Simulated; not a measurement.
# TiPO4: the cost of one run

Computed with an electronic-structure code (DFT PBE, scalar-relativistic, plane waves, PAW, unless a step's input says otherwise).

### Step 1. The structure to begin with

It takes space group Cmcm (No. 63, orthorhombic). Conventional cell: a = 5.283 Å, b = 8.044 Å, c = 6.601 Å, α = 90.00°, β = 90.00°, γ = 90.00°. Around Ti (site symmetry 2/m) lie 6 O at 1.95 to 2.16 Å. P (site symmetry m2m) is surrounded by 4 O at 1.54 to 1.57 Å. O (site symmetry m) is surrounded by 1 P at 1.57 Å and 2 Ti at 2.16 Å. O (site symmetry m) is surrounded by 1 P at 1.54 Å and 1 Ti at 1.95 Å.

As a file:

```
CELL_PARAMETERS angstrom
2.64129 -4.02180 0.00000
2.64129 4.02180 0.00000
0.00000 0.00000 6.60057
ATOMIC_POSITIONS crystal
Ti 0.00000 0.00000 0.00000
Ti 0.00000 0.00000 0.50000
P 0.65435 0.34565 0.25000
P 0.34565 0.65435 0.75000
O 0.78825 0.70176 0.25000
O 0.21175 0.29824 0.75000
O 0.70176 0.78825 0.75000
O 0.29824 0.21175 0.25000
O 0.76225 0.23775 0.05808
O 0.23775 0.76225 0.55808
O 0.23775 0.76225 0.94192
O 0.76225 0.23775 0.44192
```

This cell comes from an earlier session at PBE: 11.686 Å³/atom at 0.00 GPa, on a 6×6×4 mesh.

### Step 2. Antiferromagnetic, in the cell as typed

File input.yaml:

```yaml
crystal:
  lattice:
    - [2.6412931454, -4.0218030748, 0.0]
    - [2.6412931454, 4.0218030748, 0.0]
    - [0.0, 0.0, 6.6005734306]
  atoms:
    - { symbol: Ti, position: [0.0, 0.0, 0.0], spin: 1.0 }
    - { symbol: Ti, position: [0.0, 0.0, 0.5], spin: -1.0 }
    - { symbol: P, position: [0.654347413, 0.345652587, 0.25] }
    - { symbol: P, position: [0.345652587, 0.654347413, 0.75] }
    - { symbol: O, position: [0.7882482461, 0.7017566274, 0.25] }
    - { symbol: O, position: [0.2117517539, 0.2982433726, 0.75] }
    - { symbol: O, position: [0.7017566274, 0.7882482461, 0.75] }
    - { symbol: O, position: [0.2982433726, 0.2117517539, 0.25] }
    - { symbol: O, position: [0.7622457033, 0.2377542967, 0.0580838001] }
    - { symbol: O, position: [0.2377542967, 0.7622457033, 0.5580838001] }
    - { symbol: O, position: [0.2377542967, 0.7622457033, 0.9419161999] }
    - { symbol: O, position: [0.7622457033, 0.2377542967, 0.4419161999] }
basis:
  ecutwfc: 420
  ecutrho_ratio: 4
kpoints:
  mp_grid: { grid: [6, 6, 4] }
hamiltonian:
  xc: pbe
scf:
  occupations: { method: gaussian, width: 0.05 }
  lower_state_search: "off"
output:
  forces: true
  stress: true
  eigenvalues: true
  populations: true
magnetization:
  spin_polarized: true
```

On the command line:

```
$ dft run input.yaml --threads 4 --pin off --max-ram 10240MiB --backend cpu --events-out ev --progress --plain --runs-dir out
```

**Question.** How long does this run take on 4 threads of Intel Xeon at 2.70GHz, shared host, and how much memory does it need?

About 26 s, with a peak of 0.89 GiB.
